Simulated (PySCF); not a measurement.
# Al²⁺: excitation energy in aug-cc-pV(Q+d)Z plus 1 even-tempered diffuse shell per l

Each state of aluminium is computed at each level; their differences give the excitation energy. How far do the methods differ?

Program: PySCF 2.14.0. Level of theory: unrestricted determinants in a Gaussian basis, no spin-orbit coupling in the energies. These are calculated values, not measurements, unless marked.

### 1 The atom as given

- Element: aluminium (Z = 13)
- Basis: aug-cc-pV(Q+d)Z with one added diffuse shell each of s, p, d, f, g type (8s7p6d4f3g, 114 functions)
- Hamiltonian: no relativity, point nucleus
- State 1: Al²⁺: [Ne] 3p1, 2P determinant (an excited configuration)
- Needed too, but not shown: Al²⁺ [Ne] 3s1 (2S)
- Methods: UHF, LDA, PBE, PBE0, r2SCAN, M06, r2SCAN0, M06-2X

The outer shells:

Al2+ [Ne] 3p1
```
[Ne] core
3p [↑ ][  ][  ]
```

One driver process ran all states and methods and kept the integrals in memory. Each run is shown as the PySCF script that is equivalent to it; the logs are those of the runs themselves. The driver starts from symmetry-adapted Hartree-Fock orbitals, holds the occupation by maximum overlap and uses a logarithmic radial grid for functionals, so a plain start would take other cycles.

The integrals over 114 functions and the set-up took 1 s of CPU time.

### 2 Al²⁺ [Ne] 3p1, method by method

**UHF**

Input file input.py:

```python
from pyscf import gto, scf, dft, mp, cc
import basis_set_exchange as bse
mol = gto.M(atom="Al 0 0 0", charge=2, spin=1, symmetry="D2h",
            basis=gto.basis.parse(bse.get_basis("aug-cc-pV(Q+d)Z", elements=["Al"], fmt="nwchem", augment_diffuse=1)))
mf = scf.UHF(mol)
mf.irrep_nelec = {'Ag': (2, 2), 'B1u': (1, 1), 'B2u': (2, 1), 'B3u': (1, 1)}
mf.kernel()
```

Output:

```text
damping factor = 0
level_shift factor = 0
DIIS = <class 'pyscf.scf.diis.CDIIS'>
diis_start_cycle = 1
diis_space = 10
diis_damp = 0
SCF conv_tol = 1e-09
SCF conv_tol_grad = None
number electrons alpha = 6  beta = 5
cycle= 1 E= -240.790622207155  delta_E= -4.91e-05  |g|= 0.00187  |ddm|= 0.00456
cycle= 2 E= -240.790622774269  delta_E= -5.67e-07  |g|= 0.000217  |ddm|= 0.00481
cycle= 3 E= -240.790622784129  delta_E= -9.86e-09  |g|= 1.18e-05  |ddm|= 0.00108
cycle= 4 E= -240.790622784289  delta_E= -1.6e-10  |g|= 1.73e-06  |ddm|= 0.000111
converged SCF energy = -240.790622784289  <S^2> = 0.75001217  2S+1 = 2.0000122
```

CPU time 11 s on a shared host, the integrals not counted.

Orbital energies by shell (radii are means over both spins):

| shell | electrons | mean orbital energy (eV) | spread (eV) | rms radius (bohr) |
| --- | --- | --- | --- | --- |
| 1s α | 1 | -1614.5 | 0 | 0.139 |
| 1s β | 1 | -1614.4 | 0 | 0.139 |
| 2s α | 1 | -155.34 | 0 | 0.678 |
| 2s β | 1 | -155.15 | 0 | 0.678 |
| 2p α | 3 | -109.75 | 0.343 | 0.671 |
| 2p β | 3 | -109.41 | 0.443 | 0.671 |
| 3p α | 1 | -21.526 | 0 | 2.78 |

⟨S²⟩ = 0.750, ⟨L²⟩ = 2.00.

Spin-orbit constants on these orbitals (cm⁻¹; bare nucleus, screened nucleus, mean field): 3p 161.3, 136.5, 123.7. To first order in LS coupling the lowest level has J = 1/2 and lies 0.0153 eV below the centre of the term.

**LDA**

input.py, as changed from the run before:

```diff
@@ -4,3 +4,3 @@
             basis=gto.basis.parse(bse.get_basis("aug-cc-pV(Q+d)Z", elements=["Al"], fmt="nwchem", augment_diffuse=1)))
-mf = scf.UHF(mol)
+mf = dft.UKS(mol, xc="LDA,VWN")
 mf.irrep_nelec = {'Ag': (2, 2), 'B1u': (1, 1), 'B2u': (2, 1), 'B3u': (1, 1)}
```

Output:

```text
damping factor = 0
level_shift factor = 0
DIIS = <class 'pyscf.scf.diis.CDIIS'>
diis_start_cycle = 1
diis_space = 10
diis_damp = 0
SCF conv_tol = 1e-09
SCF conv_tol_grad = None
number electrons alpha = 6  beta = 5
XC functionals = LDA,VWN
    P. A. M. Dirac.,  Math. Proc. Cambridge Philos. Soc. 26, 376 (1930)
    F. Bloch.,  Z. Phys. 57, 545 (1929)
    S. H. Vosko, L. Wilk, and M. Nusair.,  Can. J. Phys. 58, 1200 (1980)
cycle= 1 E= -240.168821568736  delta_E= -0.0092  |g|= 0.0373  |ddm|= 23.8
cycle= 2 E= -240.169064433495  delta_E= -0.000243  |g|= 0.012  |ddm|= 0.396
cycle= 3 E= -240.169091790049  delta_E= -2.74e-05  |g|= 3.83e-05  |ddm|= 0.0622
cycle= 4 E= -240.169091790458  delta_E= -4.1e-10  |g|= 1.64e-06  |ddm|= 0.00556
converged SCF energy = -240.169091790458  <S^2> = 0.75001613  2S+1 = 2.0000161
```

It used 0.55 s of CPU time after the integrals (shared host).

**PBE**

input.py, as changed from the run before:

```diff
@@ -4,3 +4,3 @@
             basis=gto.basis.parse(bse.get_basis("aug-cc-pV(Q+d)Z", elements=["Al"], fmt="nwchem", augment_diffuse=1)))
-mf = dft.UKS(mol, xc="LDA,VWN")
+mf = dft.UKS(mol, xc="PBE")
 mf.irrep_nelec = {'Ag': (2, 2), 'B1u': (1, 1), 'B2u': (2, 1), 'B3u': (1, 1)}
```

Output:

```text
damping factor = 0
level_shift factor = 0
DIIS = <class 'pyscf.scf.diis.CDIIS'>
diis_start_cycle = 1
diis_space = 10
diis_damp = 0
SCF conv_tol = 1e-09
SCF conv_tol_grad = None
number electrons alpha = 6  beta = 5
XC functionals = PBE
    J. P. Perdew, K. Burke, and M. Ernzerhof.,  Phys. Rev. Lett. 77, 3865 (1996)
    J. P. Perdew, K. Burke, and M. Ernzerhof.,  Phys. Rev. Lett. 78, 1396 (1997)
    J. P. Perdew, K. Burke, and M. Ernzerhof.,  Phys. Rev. Lett. 77, 3865 (1996)
    J. P. Perdew, K. Burke, and M. Ernzerhof.,  Phys. Rev. Lett. 78, 1396 (1997)
cycle= 1 E= -241.094117503661  delta_E= -0.00588  |g|= 0.0282  |ddm|= 15.2
cycle= 2 E= -241.094263786711  delta_E= -0.000146  |g|= 0.00897  |ddm|= 0.369
cycle= 3 E= -241.094279107884  delta_E= -1.53e-05  |g|= 7.8e-05  |ddm|= 0.0276
cycle= 4 E= -241.094279111444  delta_E= -3.56e-09  |g|= 3.97e-06  |ddm|= 0.00447
cycle= 5 E= -241.094279111453  delta_E= -9.07e-12  |g|= 8.13e-08  |ddm|= 0.000152
converged SCF energy = -241.094279111453  <S^2> = 0.75000756  2S+1 = 2.0000076
```

CPU time 0.83 s on a shared host, the integrals not counted.

**PBE0**

input.py, as changed from the run before:

```diff
@@ -4,3 +4,3 @@
             basis=gto.basis.parse(bse.get_basis("aug-cc-pV(Q+d)Z", elements=["Al"], fmt="nwchem", augment_diffuse=1)))
-mf = dft.UKS(mol, xc="PBE")
+mf = dft.UKS(mol, xc="PBE0")
 mf.irrep_nelec = {'Ag': (2, 2), 'B1u': (1, 1), 'B2u': (2, 1), 'B3u': (1, 1)}
```

Output:

```text
damping factor = 0
level_shift factor = 0
DIIS = <class 'pyscf.scf.diis.CDIIS'>
diis_start_cycle = 1
diis_space = 10
diis_damp = 0
SCF conv_tol = 1e-09
SCF conv_tol_grad = None
number electrons alpha = 6  beta = 5
XC functionals = PBE0
    C. Adamo and V. Barone.,  J. Chem. Phys. 110, 6158 (1999)
    M. Ernzerhof and G. E. Scuseria.,  J. Chem. Phys. 110, 5029 (1999)
cycle= 1 E= -241.115392825188  delta_E= -0.00309  |g|= 0.014  |ddm|= 7.95
cycle= 2 E= -241.11545223196  delta_E= -5.94e-05  |g|= 0.00358  |ddm|= 0.207
cycle= 3 E= -241.115454731457  delta_E= -2.5e-06  |g|= 0.000199  |ddm|= 0.0187
cycle= 4 E= -241.115454773825  delta_E= -4.24e-08  |g|= 4.87e-06  |ddm|= 0.00409
cycle= 5 E= -241.115454773839  delta_E= -1.36e-11  |g|= 2.07e-07  |ddm|= 3.74e-05
converged SCF energy = -241.115454773839  <S^2> = 0.75000517  2S+1 = 2.0000052
```

It used 2 s of CPU time after the integrals (shared host).

**r2SCAN**

input.py, as changed from the run before:

```diff
@@ -4,3 +4,3 @@
             basis=gto.basis.parse(bse.get_basis("aug-cc-pV(Q+d)Z", elements=["Al"], fmt="nwchem", augment_diffuse=1)))
-mf = dft.UKS(mol, xc="PBE0")
+mf = dft.UKS(mol, xc="R2SCAN")
 mf.irrep_nelec = {'Ag': (2, 2), 'B1u': (1, 1), 'B2u': (2, 1), 'B3u': (1, 1)}
```

Output:

```text
damping factor = 0
level_shift factor = 0
DIIS = <class 'pyscf.scf.diis.CDIIS'>
diis_start_cycle = 1
diis_space = 10
diis_damp = 0
SCF conv_tol = 1e-09
SCF conv_tol_grad = None
number electrons alpha = 6  beta = 5
XC functionals = R2SCAN
    J. W. Furness, A. D. Kaplan, J. Ning, J. P. Perdew, and J. Sun.,  J. Phys. Chem. Lett. 11, 8208-8215 (2020)
    J. W. Furness, A. D. Kaplan, J. Ning, J. P. Perdew, and J. Sun.,  J. Phys. Chem. Lett. 11, 9248-9248 (2020)
    J. W. Furness, A. D. Kaplan, J. Ning, J. P. Perdew, and J. Sun.,  J. Phys. Chem. Lett. 11, 8208-8215 (2020)
    J. W. Furness, A. D. Kaplan, J. Ning, J. P. Perdew, and J. Sun.,  J. Phys. Chem. Lett. 11, 9248-9248 (2020)
cycle= 1 E= -241.209124010334  delta_E= -0.00303  |g|= 0.0124  |ddm|= 7.03
cycle= 2 E= -241.209167850554  delta_E= -4.38e-05  |g|= 0.00337  |ddm|= 0.405
cycle= 3 E= -241.209170018935  delta_E= -2.17e-06  |g|= 0.000146  |ddm|= 0.0376
cycle= 4 E= -241.209170043177  delta_E= -2.42e-08  |g|= 4.81e-06  |ddm|= 0.00497
cycle= 5 E= -241.2091700432  delta_E= -2.3e-11  |g|= 3.86e-07  |ddm|= 6.76e-05
converged SCF energy = -241.2091700432  <S^2> = 0.75001532  2S+1 = 2.0000153
```

CPU time 2.2 s on a shared host, the integrals not counted.

**M06**

input.py, as changed from the run before:

```diff
@@ -4,3 +4,3 @@
             basis=gto.basis.parse(bse.get_basis("aug-cc-pV(Q+d)Z", elements=["Al"], fmt="nwchem", augment_diffuse=1)))
-mf = dft.UKS(mol, xc="R2SCAN")
+mf = dft.UKS(mol, xc="M06")
 mf.irrep_nelec = {'Ag': (2, 2), 'B1u': (1, 1), 'B2u': (2, 1), 'B3u': (1, 1)}
```

Output:

```text
damping factor = 0
level_shift factor = 0
DIIS = <class 'pyscf.scf.diis.CDIIS'>
diis_start_cycle = 1
diis_space = 10
diis_damp = 0
SCF conv_tol = 1e-09
SCF conv_tol_grad = None
number electrons alpha = 6  beta = 5
XC functionals = M06
    Y. Zhao and D. G. Truhlar.,  Theor. Chem. Acc. 120, 215 (2008)
    Y. Zhao and D. G. Truhlar.,  Theor. Chem. Acc. 120, 215 (2008)
cycle= 1 E= -241.229783030066  delta_E= -0.00226  |g|= 0.0078  |ddm|= 6.38
cycle= 2 E= -241.229805748959  delta_E= -2.27e-05  |g|= 0.00163  |ddm|= 0.37
cycle= 3 E= -241.229806384654  delta_E= -6.36e-07  |g|= 0.000203  |ddm|= 0.0374
cycle= 4 E= -241.229806402989  delta_E= -1.83e-08  |g|= 7.73e-06  |ddm|= 0.0137
cycle= 5 E= -241.229806403045  delta_E= -5.68e-11  |g|= 1.63e-06  |ddm|= 0.000473
converged SCF energy = -241.229806403045  <S^2> = 0.75003903  2S+1 = 2.000039
```

CPU time 3.4 s on a shared host, the integrals not counted.

**r2SCAN0**

input.py, as changed from the run before:

```diff
@@ -4,3 +4,3 @@
             basis=gto.basis.parse(bse.get_basis("aug-cc-pV(Q+d)Z", elements=["Al"], fmt="nwchem", augment_diffuse=1)))
-mf = dft.UKS(mol, xc="M06")
+mf = dft.UKS(mol, xc="HYB_MGGA_XC_R2SCAN0")
 mf.irrep_nelec = {'Ag': (2, 2), 'B1u': (1, 1), 'B2u': (2, 1), 'B3u': (1, 1)}
```

Output:

```text
damping factor = 0
level_shift factor = 0
DIIS = <class 'pyscf.scf.diis.CDIIS'>
diis_start_cycle = 1
diis_space = 10
diis_damp = 0
SCF conv_tol = 1e-09
SCF conv_tol_grad = None
number electrons alpha = 6  beta = 5
XC functionals = HYB_MGGA_XC_R2SCAN0
    M. Bursch, H. Neugebauer, S. Ehlert, and S. Grimme.,  J. Chem. Phys. 156, 134105 (2022)
cycle= 1 E= -241.200771471109  delta_E= -0.00179  |g|= 0.00756  |ddm|= 4.58
cycle= 2 E= -241.200802527514  delta_E= -3.11e-05  |g|= 0.00169  |ddm|= 0.299
cycle= 3 E= -241.200803497542  delta_E= -9.7e-07  |g|= 0.000199  |ddm|= 0.01
cycle= 4 E= -241.200803548446  delta_E= -5.09e-08  |g|= 6.3e-06  |ddm|= 0.00539
cycle= 5 E= -241.200803548498  delta_E= -5.19e-11  |g|= 2.52e-07  |ddm|= 7.08e-05
converged SCF energy = -241.200803548498  <S^2> = 0.75000974  2S+1 = 2.0000097
```

CPU time 3.4 s on a shared host, the integrals not counted.

**M06-2X**

input.py, as changed from the run before:

```diff
@@ -4,3 +4,3 @@
             basis=gto.basis.parse(bse.get_basis("aug-cc-pV(Q+d)Z", elements=["Al"], fmt="nwchem", augment_diffuse=1)))
-mf = dft.UKS(mol, xc="HYB_MGGA_XC_R2SCAN0")
+mf = dft.UKS(mol, xc="M062X")
 mf.irrep_nelec = {'Ag': (2, 2), 'B1u': (1, 1), 'B2u': (2, 1), 'B3u': (1, 1)}
```

Output:

```text
damping factor = 0
level_shift factor = 0
DIIS = <class 'pyscf.scf.diis.CDIIS'>
diis_start_cycle = 1
diis_space = 10
diis_damp = 0
SCF conv_tol = 1e-09
SCF conv_tol_grad = None
number electrons alpha = 6  beta = 5
XC functionals = M062X
    Y. Zhao and D. G. Truhlar.,  Theor. Chem. Acc. 120, 215 (2008)
    Y. Zhao and D. G. Truhlar.,  Theor. Chem. Acc. 120, 215 (2008)
cycle= 1 E= -241.203143561374  delta_E= -0.00386  |g|= 0.0114  |ddm|= 11.7
cycle= 2 E= -241.203213369677  delta_E= -6.98e-05  |g|= 0.00252  |ddm|= 0.542
cycle= 3 E= -241.20321612391  delta_E= -2.75e-06  |g|= 0.000372  |ddm|= 0.0356
cycle= 4 E= -241.203216324041  delta_E= -2e-07  |g|= 3.47e-05  |ddm|= 0.0115
cycle= 5 E= -241.203216325699  delta_E= -1.66e-09  |g|= 2.5e-06  |ddm|= 0.000572
cycle= 6 E= -241.2032163257  delta_E= -1.28e-12  |g|= 1.36e-06  |ddm|= 4.69e-05
converged SCF energy = -241.2032163257  <S^2> = 0.75002688  2S+1 = 2.0000269
```

CPU time 3.9 s on a shared host, the integrals not counted.

Radial density 4πr²ρ of Al²⁺ at UHF:

| r (bohr) | density | spin density |
| --- | --- | --- |
| 0.00198 | 0.0653 | 0.000 |
| 0.00333 | 0.178 | 0.000 |
| 0.00560 | 0.476 | 0.000 |
| 0.00941 | 1.22 | 0.000 |
| 0.0158 | 2.92 | 0.000 |
| 0.0266 | 6.25 | 0.000 |
| 0.0448 | 11.1 | 0.001 |
| 0.0754 | 14.5 | 0.004 |
| 0.127 | 12.1 | 0.016 |
| 0.213 | 8.49 | 0.049 |
| 0.359 | 11.7 | 0.076 |
| 0.603 | 10.8 | 0.026 |
| 1.01 | 3.12 | 0.033 |
| 1.71 | 0.515 | 0.358 |
| 2.87 | 0.356 | 0.355 |
| 4.83 | 0.0423 | 0.042 |
| 8.12 | 5.42e-05 | 0.000 |

### 3 Differences of total energies

Excitation energy: Al²⁺ [Ne] 3s1 (2S) → Al²⁺ [Ne] 3p1 (2P).

| method | value (eV) |
| --- | --- |
| UHF | 6.526 |
| LDA | 6.313 |
| PBE | 6.156 |
| PBE0 | 6.250 |
| r2SCAN | 6.114 |
| M06 | 5.999 |
| r2SCAN0 | 6.256 |
| M06-2X | 6.415 |

A first-order spin-orbit estimate (lowest level to lowest level, LS coupling) adds -0.015 eV.

The differences also use runs on Al²⁺ [Ne] 3s1 (2S), which are not shown here.

### 4 Results

```
                          quantity                       value
excitation energy, Al²⁺ → [Ne] 3p1  UHF 6.526, M06-2X 6.415 eV
```

The methods span 0.527 eV, from M06 to UHF. No reference value is at hand in this session. All values hold for this basis alone; no basis-set limit was taken.
